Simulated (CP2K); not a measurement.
# C2H6In (SMILES [CH2][InH][CH3]) at IPEA1-xTB

What is the energy difference between two shapes of C2H6In at IPEA1-xTB? 

The calculation is run with CP2K 2026.2.

3 further runs of the same task are left out: 3 set aside as unsound or not needed.

## Step 1: The molecule

C2H6In has 9 atoms, charge 0, and is taken as a doublet. SMILES: `[CH2][InH][CH3]`. Geometry: a GFN2-xTB relaxation, a rough one for these elements and not checked as a minimum. This is one conformer, not always the lowest.

Bond lengths: C1–In2 2.168 Å, In2–C3 2.219 Å, C1–H4 1.083 Å, C1–H5 1.084 Å, In2–H6 1.740 Å, C3–H7 1.090 Å, C3–H8 1.090 Å, C3–H9 1.090 Å. Some angles: C1–In2–C3 123.5°, C1–In2–H6 115.2°, C3–In2–H6 121.3°, In2–C1–H4 124.3°, In2–C1–H5 121.7°, In2–C3–H7 108.3°, In2–C3–H8 110.6°, In2–C3–H9 110.8°, H4–C1–H5 113.9°, H7–C3–H8 109.2°.

## Step 2: The energy at IPEA1-xTB

The input, calc.inp:

```
&FORCE_EVAL
 METHOD Quickstep
 &DFT
  CHARGE 0
  MULTIPLICITY 2
  LSD T
  &QS
   METHOD XTB
   EPS_DEFAULT 1.0E-10
   &XTB
    GFN_TYPE TBLITE
    &TBLITE
     METHOD IPEA1
    &END TBLITE
    CHECK_ATOMIC_CHARGES F
   &END XTB
  &END QS
  &POISSON
   PERIODIC NONE
   POISSON_SOLVER ANALYTIC
  &END POISSON
  &SCF
   SCF_GUESS ATOMIC
   EPS_SCF 1.0E-06
   MAX_SCF 150
   ADDED_MOS 4
   &DIAGONALIZATION
    ALGORITHM STANDARD
   &END DIAGONALIZATION
   &MIXING
    METHOD DIRECT_P_MIXING
    ALPHA 0.4
   &END MIXING
   &SMEAR ON
    METHOD FERMI_DIRAC
    ELECTRONIC_TEMPERATURE [K] 300
   &END SMEAR
  &END SCF
  &PRINT
   &MOMENTS
    PERIODIC F
    REFERENCE COM
    MAX_MOMENT 1
   &END MOMENTS
   &MO ON
    ENERGIES T
    OCCUPATION_NUMBERS T
    NDIGITS 6
    &EACH
     QS_SCF 0
    &END EACH
    ADD_LAST NUMERIC
   &END MO
   &HIRSHFELD OFF
   &END HIRSHFELD
  &END PRINT
 &END DFT
 &SUBSYS
  &CELL
   ABC [angstrom] 14 12 15.5
   PERIODIC NONE
  &END CELL
  &COORD
   C     -0.444240     0.447570    -2.048990
   In     0.723370     0.057790    -0.264480
   C     -0.176570    -0.368910     1.718170
   H     -0.020810     0.611760    -3.032300
   H     -1.527460     0.481990    -2.025520
   H      2.448950     0.090640    -0.485990
   H     -1.260420    -0.297820     1.624100
   H      0.089100    -1.371680     2.052610
   H      0.168070     0.348650     2.462410
  &END COORD
  &TOPOLOGY
   &CENTER_COORDINATES
   &END CENTER_COORDINATES
  &END TOPOLOGY
 &END SUBSYS
&END FORCE_EVAL

&GLOBAL
 PROJECT_NAME calc
 RUN_TYPE ENERGY
 PRINT_LEVEL MEDIUM
&END GLOBAL
```

The run is started by

```
$ OMP_NUM_THREADS=1 cp2k.psmp -i calc.inp -o calc.out
```

Standard output:

```text
CP2K| version string:                                       CP2K version 2026.2
[...]
 GLOBAL| Method name                                                        CP2K
[...]
 GLOBAL| Run type                                                         ENERGY
[...]
                             - Atoms:                                          9
[...]
                             - Spherical basis functions:                     31
[...]
 Number of electrons:                                                          9
[...]
  *** SCF run converged in    14 steps ***
[...]
  Fermi energy:                                                -0.36425832346220
[...]
 TB_DIPOLE| Moment [Debye]         -1.00972217      -0.01516262       0.08770998
 TB_DIPOLE| Derivative [a.u.]       0.00000000       0.00000000       0.00000000
[...]
 ENERGY| Total FORCE_EVAL ( QS ) energy [hartree]             -9.481248136015449
[...]
```

It took 0.3 s on 1 thread of Arm Neoverse V1, shared host.

## Step 3: The distorted shape at the same level

The input, calc.inp:

```
&global
   project calc
   run_type ENERGY
   print_level MEDIUM
&end global

&force_eval
   method Quickstep
   &dft
      charge 0
      multiplicity 2
      uks T
      # Quickstep
      &qs
         method XTB
         eps_default 1.0E-10
         &xtb
            gfn_type TBLITE
            &tblite
               method IPEA1
            &end tblite
            check_atomic_charges F
         &end xtb
      &end qs
      # cluster boundary conditions
      &poisson
         periodic NONE
         poisson_solver ANALYTIC
      &end poisson
      &scf
         scf_guess ATOMIC
         eps_scf 1.0E-06
         max_scf 150
         added_mos 4
         &diagonalization
            algorithm STANDARD
         &end diagonalization
         &mixing
            method DIRECT_P_MIXING
            alpha 0.4
         &end mixing
         &smear ON
            method FERMI_DIRAC
            electronic_temperature [K] 300
         &end smear
      &end scf
      # extra output
      &print
         &moments
            periodic F
            reference COM
            max_moment 1
         &end moments
         &mo ON
            energies T
            occupation_numbers T
            ndigits 6
            &each
               qs_scf 0
            &end each
            add_last NUMERIC
         &end mo
         &hirshfeld OFF
         &end hirshfeld
      &end print
   &end dft
   # structure
   &subsys
      # vacuum box
      &cell
         abc [angstrom] 13.9 12.1 15.4
         periodic NONE
      &end cell
      &coord
         C     -0.361722     0.418196    -2.061097
         In     0.890133     0.291753    -0.182569
         C     -0.232947    -0.390384     1.798110
         H      0.020320     0.657502    -2.961937
         H     -1.543682     0.439196    -2.133997
         H      2.355162    -0.001196    -0.378045
         H     -1.225047    -0.309483     1.692169
         H      0.122393    -1.393821     1.985621
         H      0.141796     0.360120     2.416292
      &end coord
      &topology
         &center_coordinates
         &end center_coordinates
      &end topology
   &end subsys
&end force_eval
```

The run is started by

```
$ OMP_NUM_THREADS=1 cp2k.psmp calc.inp > calc.out
```

Standard output:

```text
CP2K| version string:                                       CP2K version 2026.2
[...]
 GLOBAL| Method name                                                        CP2K
[...]
 GLOBAL| Run type                                                         ENERGY
[...]
                             - Atoms:                                          9
[...]
                             - Spherical basis functions:                     31
[...]
 Number of electrons:                                                          9
[...]
  *** SCF run converged in    16 steps ***
[...]
  Fermi energy:                                                -0.35794191899170
[...]
 TB_DIPOLE| Moment [Debye]         -0.19358281       0.17197127       0.04113286
 TB_DIPOLE| Derivative [a.u.]       0.00000000       0.00000000       0.00000000
[...]
 ENERGY| Total FORCE_EVAL ( QS ) energy [hartree]             -9.422456486406967
[...]
```

Wall time 0.3 s (1 thread of Arm Neoverse V1, shared host).

## Step 4: Summary of results

At IPEA1-xTB:

| quantity | value |
| --- | --- |
| first shape: total energy | -9.48125 Eh |
| first shape: dipole moment (from atomic charges alone) | 1.01 D |
| first shape: HOMO energy (highest over α and β) | -10.41 eV |
| first shape: LUMO energy (lowest over α and β) | -9.42 eV |
| distorted shape: total energy | -9.42246 Eh |
| distorted shape: dipole moment (from atomic charges alone) | 0.26 D |
| distorted shape: HOMO energy (highest over α and β) | -10.22 eV |
| distorted shape: LUMO energy (lowest over α and β) | -9.26 eV |
| energy change with the atoms displaced | 1.600 eV |

In words: With the atoms displaced the energy rises by 1.60 eV (37 kcal/mol). The first shape isn't relaxed at this level, so the change isn't measured from a minimum. The dipole (first shape) comes from point charges on the atoms alone, without atomic dipoles, so it is partial. The dipole (distorted shape) comes from point charges on the atoms alone, without atomic dipoles, so it is partial.
